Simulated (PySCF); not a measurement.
# CH4F2O3Si: core binding energies at several levels of theory

Aim: compute the core binding energies of CH4F2O3Si (`O[Si](O)(O)C(F)F`) at several levels, and see how far they spread and what each costs.

Computed with PySCF 2.14.0, with density-fitted response routines of our own, on a single molecule in the gas phase. Atoms count from 0, in the outputs and in this text.

## (1) Starting geometry

11 atoms, charge 0, multiplicity 1; geometry from: GFN2-xTB. The atoms were then displaced at random by about 0.01 Å, so the start is not that level's minimum.

Bonds of the start (Å): O0–Si1 1.62, Si1–O2 1.63, Si1–O3 1.60, Si1–C4 1.93, C4–F5 1.37, C4–F6 1.37, O0–H7 0.95, O2–H8 0.96, O3–H9 0.94, C4–H10 1.11.

## (2) Geometry optimisation at PBE0-D3(BJ)/def2-SVP

Job settings and geometry (Å):

```
{"job": {"xc": "PBE0", "basis": "def2-SVP", "d3": "d3bj", "grid": 1, "shake": 0.01, "kind": "geom"}, "charge": 0, "multiplicity": 1}
O     -0.745990    -0.724460     1.533240
Si    -0.521880    -0.110960     0.046950
O     -0.759850    -1.145830    -1.185180
O     -1.459480     1.157980    -0.189180
C      1.343140     0.390780     0.120710
F      1.620400     1.416630    -0.743500
F      2.163060    -0.638800    -0.254260
H     -1.633970    -0.831590     1.858610
H     -0.138420    -1.861330    -1.312240
H     -1.519250     1.603620    -1.016520
H      1.690360     0.718130     1.125710
```

Started as:

```
$ OMP_NUM_THREADS=1 python probes_run.py task.json out
```

One launch serves the whole session: the jobs run in the order shown.

The program printed:

```text
step   0  E = -754.45718400  max force = 0.037355
step   1  E = -754.46132627  max force = 0.005501
step   2  E = -754.46157471  max force = 0.001549
step   3  E = -754.46171776  max force = 0.001767
step   4  E = -754.46180495  max force = 0.001501
step   5  E = -754.46187120  max force = 0.001283
step   6  E = -754.46190955  max force = 0.000945
step   7  E = -754.46192977  max force = 0.000756
step   8  E = -754.46193861  max force = 0.000622
step   9  E = -754.46194133  max force = 0.000614
step  10  E = -754.46194912  max force = 0.000798
step  11  E = -754.46196180  max force = 0.000668
step  12  E = -754.46197250  max force = 0.000575
step  13  E = -754.46198325  max force = 0.000525
step  14  E = -754.46199554  max force = 0.000495
step  15  E = -754.46200292  max force = 0.000265
optimisation converged
```

Wall time 88 s (1 thread of Arm Neoverse V1, shared host); peak memory 0.51 GiB.

Along the way:

```
step  energy from step 0 (eV)  largest force component (eV/Å)
   0                   0.0000                          1.9209
   1                  -0.1127                          0.2829
   2                  -0.1195                          0.0797
   3                  -0.1234                          0.0909
   4                  -0.1257                          0.0772
   5                  -0.1275                          0.0660
   6                  -0.1286                          0.0486
   7                  -0.1291                          0.0389
   8                  -0.1294                          0.0320
   9                  -0.1295                          0.0316
  10                  -0.1297                          0.0410
  11                  -0.1300                          0.0343
  12                  -0.1303                          0.0296
  13                  -0.1306                          0.0270
  14                  -0.1309                          0.0255
  15                  -0.1311                          0.0136
```

Distances of close pairs at the start and the end, largest changes first:

```
  bond  before (Å)  after (Å)  change (Å)
Si1–O3       1.595      1.645      +0.050
Si1–C4       1.933      1.904      -0.028
Si1–O2       1.627      1.652      +0.025
 O3–H9       0.942      0.962      +0.020
O0–Si1       1.623      1.644      +0.020
 O0–H7       0.952      0.962      +0.010
 C4–F5       1.370      1.360      -0.009
C4–H10       1.113      1.104      -0.008
```

The final coordinates are the input of the step that follows.

```
                         at the end point                value
  point group (found at 0.08 Å tolerance)                   C1
rotational constants (GHz, main isotopes)  2.861, 1.709, 1.513
                        dipole moment (D)                 1.37
```

## (3) Core-electron binding energies: SCAN, X2C

Job settings and geometry (Å):

```
{"job": {"kind": "xps"}, "charge": 0, "multiplicity": 1}
O     -0.614583    -0.592290     1.685090
Si    -0.481053    -0.088300     0.126291
O     -0.662003    -1.255865    -1.027687
O     -1.616599     1.067148    -0.160237
C      1.320490     0.517442     0.007335
F      1.473249     1.334933    -1.069249
F      2.098021    -0.591448    -0.205170
H     -1.480772    -0.876505     1.991812
H      0.122502    -1.795122    -1.177501
H     -1.848330     1.210283    -1.082969
H      1.720241     1.039186     0.894967
```

With the program's defaults for keys left out, this is: delta-SCF UKS SCAN, pcX-2 on the ionised atom, pcseg-1 elsewhere, spin-free X2C.

The program printed:

```text
ground state, core basis on atom 0 (O), 153 functions
  cycle   1  E = -755.90715914  |g| = 1.29e+00
  cycle   2  E = -755.27285068  |g| = 2.25e+00
  cycle   3  E = -756.18952111  |g| = 1.27e-01
  cycle   4  E = -756.19263138  |g| = 5.66e-02
  cycle   5  E = -756.19323982  |g| = 1.92e-02
  cycle   6  E = -756.19328659  |g| = 1.01e-02
  cycle   7  E = -756.19330552  |g| = 2.20e-03
  cycle   8  E = -756.19330662  |g| = 8.53e-04
  cycle   9  E = -756.19330421  |g| = 2.02e-04
  E(ground) = -756.22725808 Eh
hole in O 1s of atom 0
  cycle   1  E = -735.57238558  |g| = 2.22e+00
  cycle   2  E = -734.88849943  |g| = 2.26e+00
  cycle   3  E = -736.27061836  |g| = 5.49e-01
  cycle   4  E = -736.32542218  |g| = 3.82e-01
  cycle   5  E = -736.37186077  |g| = 1.04e-01
  cycle   6  E = -736.37550061  |g| = 3.47e-02
  cycle   7  E = -736.37597175  |g| = 8.55e-03
  cycle   8  E = -736.37598899  |g| = 5.52e-03
  cycle   9  E = -736.37600169  |g| = 9.96e-04
  cycle  10  E = -736.37600290  |g| = 5.11e-04
  cycle  11  E = -736.37600131  |g| = 3.08e-04
  E(ion) = -736.41168233 Eh   <S^2> = 0.7615   hole on atom = 1.000   binding energy = 539.209 eV
ground state, core basis on atom 1 (Si), 164 functions
  cycle   1  E = -756.27700829  |g| = 3.00e-01
  cycle   2  E = -756.27510502  |g| = 1.42e-01
  cycle   3  E = -756.27452952  |g| = 1.48e-01
  cycle   4  E = -756.27846893  |g| = 1.97e-02
  cycle   5  E = -756.27853034  |g| = 4.22e-03
  cycle   6  E = -756.27853478  |g| = 8.62e-04
  cycle   7  E = -756.27853653  |g| = 1.99e-04
  E(ground) = -756.27477154 Eh
hole in Si 1s of atom 1
  cycle   1  E = -687.29836001  |g| = 4.35e+00
  cycle   2  E = -687.34094160  |g| = 2.23e+00
  cycle   3  E = -687.82039411  |g| = 1.08e+00
  cycle   4  E = -688.28347944  |g| = 3.71e-01
  cycle   5  E = -688.32404548  |g| = 1.16e-01
  cycle   6  E = -688.32975018  |g| = 2.92e-02
  cycle   7  E = -688.32989671  |g| = 2.25e-02
  cycle   8  E = -688.33007654  |g| = 6.43e-03
  cycle   9  E = -688.33009036  |g| = 2.02e-03
  cycle  10  E = -688.33009371  |g| = 9.33e-04
  cycle  11  E = -688.33009220  |g| = 1.74e-04
  E(ion) = -688.33510780 Eh   <S^2> = 0.7520   hole on atom = 1.000   binding energy = 1848.732 eV
hole in Si 2p of atom 1
  cycle   1  E = -751.96476967  |g| = 1.25e+00
  cycle   2  E = -751.78155087  |g| = 1.23e+00
  cycle   3  E = -752.18938274  |g| = 4.56e-01
  cycle   4  E = -752.26590429  |g| = 1.19e-01
  cycle   5  E = -752.27024887  |g| = 3.91e-02
  cycle   6  E = -752.27089715  |g| = 1.27e-02
  cycle   7  E = -752.27094494  |g| = 7.40e-03
  cycle   8  E = -752.27096300  |g| = 2.65e-03
  cycle   9  E = -752.27096575  |g| = 6.51e-04
  cycle  10  E = -752.27096582  |g| = 5.00e-04
  cycle  11  E = -752.27096692  |g| = 1.12e-04
  E(ion) = -752.27905739 Eh   <S^2> = 0.7521   hole on atom = 1.003   binding energy = 108.729 eV
  2p3/2 = 108.544 eV   2p1/2 = 109.169 eV
ground state, core basis on atom 4 (C), 153 functions
  cycle   1  E = -756.16807652  |g| = 7.18e-02
  cycle   2  E = -756.16775257  |g| = 6.31e-02
  cycle   3  E = -756.16832530  |g| = 2.99e-02
  cycle   4  E = -756.16847798  |g| = 5.68e-03
  cycle   5  E = -756.16848680  |g| = 1.54e-03
  cycle   6  E = -756.16848661  |g| = 5.55e-04
  cycle   7  E = -756.16848920  |g| = 8.26e-05
  E(ground) = -756.20453591 Eh
hole in C 1s of atom 4
  cycle   1  E = -744.77519834  |g| = 1.50e+00
  cycle   2  E = -737.75436438  |g| = 3.45e+00
  cycle   3  E = -744.76639571  |g| = 1.19e+00
  cycle   4  E = -745.20524251  |g| = 5.41e-01
  cycle   5  E = -745.30795881  |g| = 1.95e-01
  cycle   6  E = -745.31668650  |g| = 1.04e-01
  cycle   7  E = -745.32032282  |g| = 2.01e-02
  cycle   8  E = -745.32043148  |g| = 1.35e-02
  cycle   9  E = -745.32049451  |g| = 3.88e-03
  cycle  10  E = -745.32050117  |g| = 1.53e-03
  cycle  11  E = -745.32050338  |g| = 1.18e-03
  cycle  12  E = -745.32050331  |g| = 4.71e-04
  E(ion) = -745.35865593 Eh   <S^2> = 0.7727   hole on atom = 1.000   binding energy = 295.131 eV
ground state, core basis on atom 5 (F), 153 functions
  cycle   1  E = -756.20528374  |g| = 1.18e-01
  cycle   2  E = -756.20488642  |g| = 6.63e-02
  cycle   3  E = -756.20486337  |g| = 6.80e-02
  cycle   4  E = -756.20547478  |g| = 5.24e-03
  cycle   5  E = -756.20547895  |g| = 9.18e-04
  cycle   6  E = -756.20547923  |g| = 2.98e-04
  E(ground) = -756.24402658 Eh
hole in F 1s of atom 5
  cycle   1  E = -729.83621942  |g| = 2.58e+00
  cycle   2  E = -729.16633150  |g| = 2.40e+00
  cycle   3  E = -730.43246187  |g| = 8.30e-01
  cycle   4  E = -730.64518334  |g| = 4.68e-01
  cycle   5  E = -730.71650809  |g| = 1.11e-01
  cycle   6  E = -730.71996820  |g| = 4.86e-02
  cycle   7  E = -730.72069834  |g| = 1.55e-02
  cycle   8  E = -730.72078937  |g| = 3.30e-03
  cycle   9  E = -730.72079400  |g| = 1.41e-03
  cycle  10  E = -730.72079349  |g| = 8.88e-04
  cycle  11  E = -730.72079437  |g| = 2.48e-04
  E(ion) = -730.76649453 Eh   <S^2> = 0.7572   hole on atom = 1.000   binding energy = 693.279 eV
```

Wall time 31 s (1 thread of Arm Neoverse V1, shared host); peak memory 0.54 GiB.

The holes in one table. −ε is the ground-state orbital energy:

```
       hole  stands for                  environment  ΔSCF (eV; 2p as the shell's mean)  −ε (eV)   ⟨S²⟩
  O1s on O0  O0, O2, O3       oxygen bonded to Si, H                             539.21    517.1  0.761
Si1s on Si1         Si1     silicon bonded to C, 3 O                            1848.73   1794.8  0.752
Si2p on Si1         Si1     silicon bonded to C, 3 O                             108.75     97.5  0.752
  C1s on C4          C4  sp3 CH bonded to 2 F and Si                             295.13    277.7  0.773
  F1s on F5      F5, F6      fluorine of a CF2 group                             693.28    667.1  0.757
```

Each hole run stands for the others of its class of like atoms.

With the spin-orbit splitting: Si1 2p3/2 108.54, 2p1/2 109.17 eV. The table gives each 2p level as the mean over the whole 2p shell (two parts 2p3/2, one part 2p1/2), which differs a little from the single hole in the log.

## (4) Core holes by ΔSCF: B3LYP, X2C

Settings changed since step 3:

```diff
@@ -1,2 +1,2 @@
-{"job": {"kind": "xps"}, "charge": 0, "multiplicity": 1}
+{"job": {"kind": "xps", "xc": "B3LYP"}, "charge": 0, "multiplicity": 1}
 O     -0.614583    -0.592290     1.685090
```

Method: delta-SCF UKS B3LYP, pcX-2 on the ionised atom, pcseg-1 elsewhere, spin-free X2C.

The program printed:

```text
ground state, core basis on atom 0 (O), 153 functions
  cycle   1  E = -756.05809686  |g| = 1.31e+00
  cycle   2  E = -755.55340521  |g| = 2.12e+00
  cycle   3  E = -756.35539965  |g| = 7.71e-02
  cycle   4  E = -756.35653611  |g| = 3.39e-02
  cycle   5  E = -756.35674919  |g| = 1.15e-02
  cycle   6  E = -756.35677222  |g| = 4.30e-03
  cycle   7  E = -756.35677470  |g| = 6.14e-04
  cycle   8  E = -756.35677507  |g| = 2.36e-04
  E(ground) = -756.35622527 Eh
hole in O 1s of atom 0
  cycle   1  E = -735.74939678  |g| = 2.23e+00
  cycle   2  E = -735.49949351  |g| = 2.09e+00
  cycle   3  E = -736.51458731  |g| = 3.34e-01
  cycle   4  E = -736.52941991  |g| = 2.24e-01
  cycle   5  E = -736.54736450  |g| = 3.14e-02
  cycle   6  E = -736.54768582  |g| = 1.12e-02
  cycle   7  E = -736.54773620  |g| = 3.17e-03
  cycle   8  E = -736.54773924  |g| = 1.50e-03
  cycle   9  E = -736.54773960  |g| = 3.06e-04
  E(ion) = -736.54746815 Eh   <S^2> = 0.7565   hole on atom = 1.000   binding energy = 539.024 eV
ground state, core basis on atom 1 (Si), 164 functions
  cycle   1  E = -756.41481083  |g| = 1.76e-01
  cycle   2  E = -756.41465538  |g| = 8.18e-02
  cycle   3  E = -756.41501588  |g| = 6.09e-02
  cycle   4  E = -756.41564567  |g| = 1.36e-02
  cycle   5  E = -756.41567513  |g| = 1.85e-03
  cycle   6  E = -756.41567490  |g| = 4.88e-04
  E(ground) = -756.41590086 Eh
hole in Si 1s of atom 1
  cycle   1  E = -687.47215697  |g| = 4.39e+00
  cycle   2  E = -687.72028845  |g| = 2.09e+00
  cycle   3  E = -688.19945234  |g| = 8.89e-01
  cycle   4  E = -688.48418320  |g| = 3.27e-01
  cycle   5  E = -688.51904670  |g| = 8.24e-02
  cycle   6  E = -688.52205314  |g| = 1.34e-02
  cycle   7  E = -688.52211085  |g| = 7.08e-03
  cycle   8  E = -688.52212795  |g| = 2.21e-03
  cycle   9  E = -688.52212895  |g| = 3.26e-04
  E(ion) = -688.52239718 Eh   <S^2> = 0.7515   hole on atom = 1.000   binding energy = 1847.476 eV
hole in Si 2p of atom 1
  cycle   1  E = -752.10804970  |g| = 1.24e+00
  cycle   2  E = -752.04979111  |g| = 1.10e+00
  cycle   3  E = -752.36884784  |g| = 3.58e-01
  cycle   4  E = -752.41464598  |g| = 8.99e-02
  cycle   5  E = -752.41722013  |g| = 2.67e-02
  cycle   6  E = -752.41753776  |g| = 6.00e-03
  cycle   7  E = -752.41755198  |g| = 1.68e-03
  cycle   8  E = -752.41755329  |g| = 7.10e-04
  cycle   9  E = -752.41755409  |g| = 1.77e-04
  E(ion) = -752.41783004 Eh   <S^2> = 0.7519   hole on atom = 1.003   binding energy = 108.793 eV
  2p3/2 = 108.609 eV   2p1/2 = 109.229 eV
ground state, core basis on atom 4 (C), 153 functions
  cycle   1  E = -756.33246480  |g| = 5.78e-02
  cycle   2  E = -756.33215504  |g| = 5.99e-02
  cycle   3  E = -756.33275617  |g| = 1.64e-02
  cycle   4  E = -756.33280122  |g| = 2.40e-03
  cycle   5  E = -756.33280381  |g| = 5.28e-04
  cycle   6  E = -756.33280076  |g| = 2.39e-04
  E(ground) = -756.33159097 Eh
hole in C 1s of atom 4
  cycle   1  E = -744.94435764  |g| = 1.50e+00
  cycle   2  E = -741.81964773  |g| = 2.73e+00
  cycle   3  E = -745.23851739  |g| = 7.85e-01
  cycle   4  E = -745.43691654  |g| = 3.59e-01
  cycle   5  E = -745.48037656  |g| = 1.01e-01
  cycle   6  E = -745.48342467  |g| = 4.46e-02
  cycle   7  E = -745.48406464  |g| = 9.75e-03
  cycle   8  E = -745.48409932  |g| = 4.31e-03
  cycle   9  E = -745.48410555  |g| = 1.44e-03
  cycle  10  E = -745.48410761  |g| = 6.03e-04
  cycle  11  E = -745.48410816  |g| = 1.87e-04
  E(ion) = -745.48302418 Eh   <S^2> = 0.7618   hole on atom = 1.000   binding energy = 295.205 eV
ground state, core basis on atom 5 (F), 153 functions
  cycle   1  E = -756.37550516  |g| = 8.44e-02
  cycle   2  E = -756.37524436  |g| = 5.61e-02
  cycle   3  E = -756.37548482  |g| = 3.87e-02
  cycle   4  E = -756.37569355  |g| = 2.38e-03
  cycle   5  E = -756.37569476  |g| = 7.34e-04
  cycle   6  E = -756.37569473  |g| = 1.26e-04
  E(ground) = -756.37502315 Eh
hole in F 1s of atom 5
  cycle   1  E = -730.01684119  |g| = 2.60e+00
  cycle   2  E = -729.97048585  |g| = 2.16e+00
  cycle   3  E = -730.85851452  |g| = 4.16e-01
  cycle   4  E = -730.86832030  |g| = 3.56e-01
  cycle   5  E = -730.90951897  |g| = 2.29e-02
  cycle   6  E = -730.90968048  |g| = 7.73e-03
  cycle   7  E = -730.90970003  |g| = 3.13e-03
  cycle   8  E = -730.90970423  |g| = 8.32e-04
  cycle   9  E = -730.90970589  |g| = 2.70e-04
  E(ion) = -730.90892926 Eh   <S^2> = 0.7549   hole on atom = 1.000   binding energy = 692.968 eV
```

Run time: 39 s. Hardware: 1 thread of Arm Neoverse V1, shared host; peak memory 0.64 GiB.

The holes in one table. −ε is the ground-state orbital energy:

```
       hole  stands for                  environment  ΔSCF (eV; 2p as the shell's mean)  −ε (eV)   ⟨S²⟩
  O1s on O0  O0, O2, O3       oxygen bonded to Si, H                             539.02    521.4  0.757
Si1s on Si1         Si1     silicon bonded to C, 3 O                            1847.48   1804.4  0.752
Si2p on Si1         Si1     silicon bonded to C, 3 O                             108.82    100.1  0.752
  C1s on C4          C4  sp3 CH bonded to 2 F and Si                             295.20    281.0  0.762
  F1s on F5      F5, F6      fluorine of a CF2 group                             692.97    672.6  0.755
```

Each hole run stands for the others of its class of like atoms.

With the spin-orbit splitting: Si1 2p3/2 108.61, 2p1/2 109.23 eV. The table gives each 2p level as the mean over the whole 2p shell (two parts 2p3/2, one part 2p1/2), which differs a little from the single hole in the log.

## (5) Core-electron binding energies: PBE0, X2C

Settings changed since step 4:

```diff
@@ -1,2 +1,2 @@
-{"job": {"kind": "xps", "xc": "B3LYP"}, "charge": 0, "multiplicity": 1}
+{"job": {"kind": "xps", "xc": "PBE0"}, "charge": 0, "multiplicity": 1}
 O     -0.614583    -0.592290     1.685090
```

Method: delta-SCF UKS PBE0, pcX-2 on the ionised atom, pcseg-1 elsewhere, spin-free X2C.

The program printed:

```text
ground state, core basis on atom 0 (O), 153 functions
  cycle   1  E = -755.47986116  |g| = 1.20e+00
  cycle   2  E = -755.16255481  |g| = 1.79e+00
  cycle   3  E = -755.73351017  |g| = 6.23e-02
  cycle   4  E = -755.73426956  |g| = 2.13e-02
  cycle   5  E = -755.73435373  |g| = 8.60e-03
  cycle   6  E = -755.73436707  |g| = 2.30e-03
  cycle   7  E = -755.73436815  |g| = 5.06e-04
  cycle   8  E = -755.73436947  |g| = 2.15e-04
  E(ground) = -755.73393494 Eh
hole in O 1s of atom 0
  cycle   1  E = -735.14269677  |g| = 2.23e+00
  cycle   2  E = -735.01773931  |g| = 1.97e+00
  cycle   3  E = -735.91817968  |g| = 2.99e-01
  cycle   4  E = -735.93227534  |g| = 1.82e-01
  cycle   5  E = -735.94415649  |g| = 2.51e-02
  cycle   6  E = -735.94436676  |g| = 8.36e-03
  cycle   7  E = -735.94439521  |g| = 2.59e-03
  cycle   8  E = -735.94439774  |g| = 1.35e-03
  cycle   9  E = -735.94439888  |g| = 3.17e-04
  E(ion) = -735.94417426 Eh   <S^2> = 0.7577   hole on atom = 1.000   binding energy = 538.507 eV
ground state, core basis on atom 1 (Si), 164 functions
  cycle   1  E = -755.79227500  |g| = 2.19e-01
  cycle   2  E = -755.79198170  |g| = 8.50e-02
  cycle   3  E = -755.79211614  |g| = 7.71e-02
  cycle   4  E = -755.79316430  |g| = 1.05e-02
  cycle   5  E = -755.79318077  |g| = 1.63e-03
  cycle   6  E = -755.79318196  |g| = 3.27e-04
  E(ground) = -755.79341915 Eh
hole in Si 1s of atom 1
  cycle   1  E = -686.88185763  |g| = 4.39e+00
  cycle   2  E = -687.25299902  |g| = 1.95e+00
  cycle   3  E = -687.67782691  |g| = 7.91e-01
  cycle   4  E = -687.90435669  |g| = 2.78e-01
  cycle   5  E = -687.93004588  |g| = 6.59e-02
  cycle   6  E = -687.93194965  |g| = 1.03e-02
  cycle   7  E = -687.93198306  |g| = 5.51e-03
  cycle   8  E = -687.93199328  |g| = 1.50e-03
  cycle   9  E = -687.93199560  |g| = 2.82e-04
  E(ion) = -687.93223463 Eh   <S^2> = 0.7516   hole on atom = 1.000   binding energy = 1846.597 eV
hole in Si 2p of atom 1
  cycle   1  E = -751.49974174  |g| = 1.24e+00
  cycle   2  E = -751.49579181  |g| = 1.01e+00
  cycle   3  E = -751.76839313  |g| = 3.24e-01
  cycle   4  E = -751.80639096  |g| = 7.64e-02
  cycle   5  E = -751.80826348  |g| = 2.29e-02
  cycle   6  E = -751.80849547  |g| = 4.90e-03
  cycle   7  E = -751.80850451  |g| = 1.47e-03
  cycle   8  E = -751.80850578  |g| = 6.75e-04
  cycle   9  E = -751.80850676  |g| = 1.84e-04
  E(ion) = -751.80875638 Eh   <S^2> = 0.7524   hole on atom = 1.003   binding energy = 108.428 eV
  2p3/2 = 108.245 eV   2p1/2 = 108.863 eV
ground state, core basis on atom 4 (C), 153 functions
  cycle   1  E = -755.71072900  |g| = 6.89e-02
  cycle   2  E = -755.71053963  |g| = 5.15e-02
  cycle   3  E = -755.71091769  |g| = 2.46e-02
  cycle   4  E = -755.71102166  |g| = 1.99e-03
  cycle   5  E = -755.71102438  |g| = 4.86e-04
  E(ground) = -755.71000190 Eh
hole in C 1s of atom 4
  cycle   1  E = -744.34314473  |g| = 1.50e+00
  cycle   2  E = -742.66549305  |g| = 2.31e+00
  cycle   3  E = -744.75108255  |g| = 5.68e-01
  cycle   4  E = -744.85059218  |g| = 2.94e-01
  cycle   5  E = -744.88011122  |g| = 6.65e-02
  cycle   6  E = -744.88158546  |g| = 2.84e-02
  cycle   7  E = -744.88186748  |g| = 7.36e-03
  cycle   8  E = -744.88190236  |g| = 3.79e-03
  cycle   9  E = -744.88191069  |g| = 1.66e-03
  cycle  10  E = -744.88191256  |g| = 7.56e-04
  cycle  11  E = -744.88191350  |g| = 1.70e-04
  E(ion) = -744.88096837 Eh   <S^2> = 0.7661   hole on atom = 1.000   binding energy = 294.673 eV
ground state, core basis on atom 5 (F), 153 functions
  cycle   1  E = -755.75328723  |g| = 1.11e-01
  cycle   2  E = -755.75308604  |g| = 5.26e-02
  cycle   3  E = -755.75316372  |g| = 4.83e-02
  cycle   4  E = -755.75349492  |g| = 2.26e-03
  cycle   5  E = -755.75349473  |g| = 6.89e-04
  cycle   6  E = -755.75349440  |g| = 1.35e-04
  E(ground) = -755.75295769 Eh
hole in F 1s of atom 5
  cycle   1  E = -729.41247322  |g| = 2.60e+00
  cycle   2  E = -729.47457843  |g| = 2.04e+00
  cycle   3  E = -730.26919811  |g| = 3.68e-01
  cycle   4  E = -730.27973037  |g| = 2.96e-01
  cycle   5  E = -730.30826767  |g| = 2.00e-02
  cycle   6  E = -730.30839645  |g| = 5.95e-03
  cycle   7  E = -730.30841070  |g| = 2.20e-03
  cycle   8  E = -730.30841078  |g| = 8.83e-04
  cycle   9  E = -730.30841201  |g| = 2.40e-04
  E(ion) = -730.30778996 Eh   <S^2> = 0.7556   hole on atom = 1.000   binding energy = 692.398 eV
```

Run time: 39 s. Hardware: 1 thread of Arm Neoverse V1, shared host; peak memory 0.62 GiB.

The holes in one table. −ε is the ground-state orbital energy:

```
       hole  stands for                  environment  ΔSCF (eV; 2p as the shell's mean)  −ε (eV)   ⟨S²⟩
  O1s on O0  O0, O2, O3       oxygen bonded to Si, H                             538.51    523.5  0.758
Si1s on Si1         Si1     silicon bonded to C, 3 O                            1846.60   1808.1  0.752
Si2p on Si1         Si1     silicon bonded to C, 3 O                             108.45    100.9  0.752
  C1s on C4          C4  sp3 CH bonded to 2 F and Si                             294.67    282.4  0.766
  F1s on F5      F5, F6      fluorine of a CF2 group                             692.40    675.0  0.756
```

Each hole run stands for the others of its class of like atoms.

With the spin-orbit splitting: Si1 2p3/2 108.25, 2p1/2 108.86 eV. The table gives each 2p level as the mean over the whole 2p shell (two parts 2p3/2, one part 2p1/2), which differs a little from the single hole in the log.

(Continued in part 2 of 3.)
